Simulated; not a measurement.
# CO on a Y(100) slab cut from the P6_3/mmc phase: a line through a two-coordinate scan

Computed with an electronic-structure code (DFT PBE, scalar-relativistic, plane waves, PAW, unless a step's input says otherwise).

## 1. The system as given

Symmetry: P1, No. 1, triclinic system. The conventional cell has a = 5.674 Å, b = 7.313 Å, c = 21.998 Å, α = 90.00°, β = 90.00°, γ = 90.00°. Around Y (site symmetry 1) lie 8 Y at 3.42 to 3.66 Å. Y (site symmetry 1) has 10 Y at 3.38 to 3.66 Å as nearest neighbours. Y (site symmetry 1) has 8 Y at 3.46 to 3.66 Å as nearest neighbours. Y (site symmetry 1) is surrounded by 1 C at 2.36 Å.

Coordinates:

```cif
data_structure
_symmetry_space_group_name_H-M 'P1'
_symmetry_Int_Tables_number 1
_cell_length_a 5.6740
_cell_length_b 7.3130
_cell_length_c 21.9981
_cell_angle_alpha 90.000
_cell_angle_beta 90.000
_cell_angle_gamma 90.000
_cell_volume 912.78
loop_
_atom_site_label
_atom_site_type_symbol
_atom_site_symmetry_multiplicity
_atom_site_Wyckoff_symbol
_atom_site_fract_x
_atom_site_fract_y
_atom_site_fract_z
_atom_site_occupancy
Y1 Y 1 a 0.25000 0.00000 0.81817 1
Y2 Y 1 a 0.25000 0.50000 0.81817 1
Y3 Y 1 a 0.75000 0.75000 0.77018 1
Y4 Y 1 a 0.75000 0.25000 0.77018 1
Y5 Y 1 a 0.25000 0.75000 0.68691 1
Y6 Y 1 a 0.25000 0.25000 0.68691 1
Y7 Y 1 a 0.75000 0.00000 0.63642 1
Y8 Y 1 a 0.75000 0.50000 0.63642 1
C1 C 1 a 0.75000 0.50000 0.52914 1
O1 O 1 a 0.66408 0.45704 0.48347 1
```

This is the start of the line's first point, built on a substrate relaxed beforehand with the same method.

## 2. Plan of the line

Atoms count from 1 in the order of the input.

CO stands on one site of a rigid substrate while its tilt and height are varied at a fixed bond length.

- tilt of the C9-O10 axis from the surface normal: 7 values from 0 to 90 °
- height of C9 above the plane of Y7: 6 values from 2.36 to 3.91 Å

Nothing else is relaxed. Points are written as (first, second).

## 3. Point (30°, 2.36 Å)

The cell repeats along c, and a dipole correction in the vacuum removes the field between the copies.

input.yaml

```yaml
crystal:
  lattice:
    - [7.3129608291, 0.0, 0.0]
    - [0.0, 5.6740148963, 0.0]
    - [0.0, 0.0, 21.9980757826]
  atoms:
    - { symbol: "Y", position: [0.0, 0.75, 0.1818340858] }
    - { symbol: "Y", position: [0.5, 0.75, 0.1818340858] }
    - { symbol: "Y", position: [0.25, 0.25, 0.2298171451] }
    - { symbol: "Y", position: [0.75, 0.25, 0.2298171451] }
    - { symbol: "Y", position: [0.25, 0.75, 0.3130925676] }
    - { symbol: "Y", position: [0.75, 0.75, 0.3130925676] }
    - { symbol: "Y", position: [0.0, 0.25, 0.3635806996] }
    - { symbol: "Y", position: [0.5, 0.25, 0.3635806996] }
    - { symbol: C, position: [0.5, 0.25, 0.4708628102] }
    - { symbol: O, position: [0.5429621171, 0.3359242343, 0.5165299621] }
basis:
  ecutwfc: 420
kpoints:
  mp_grid: { grid: [4, 5, 1] }
hamiltonian:
  xc: pbe
scf:
  occupations: { method: gaussian, width: 0.1 }
output:
  forces: true
  eigenvalues: true
efield:
  axis: 3
  dipole_correction: true
  ramp_width: 0.04
```

Started as:

```
> dft run input.yaml --threads 4 --pin off --max-ram 12288MiB --backend cpu --events-out ev --progress --plain --runs-dir out
```

**Question.** How long does this run take on 4 threads of Intel Xeon Platinum 8488C (Sapphire Rapids), shared host, and how much memory does it need?

About 9.1 s, with a peak of 1.6 GiB.
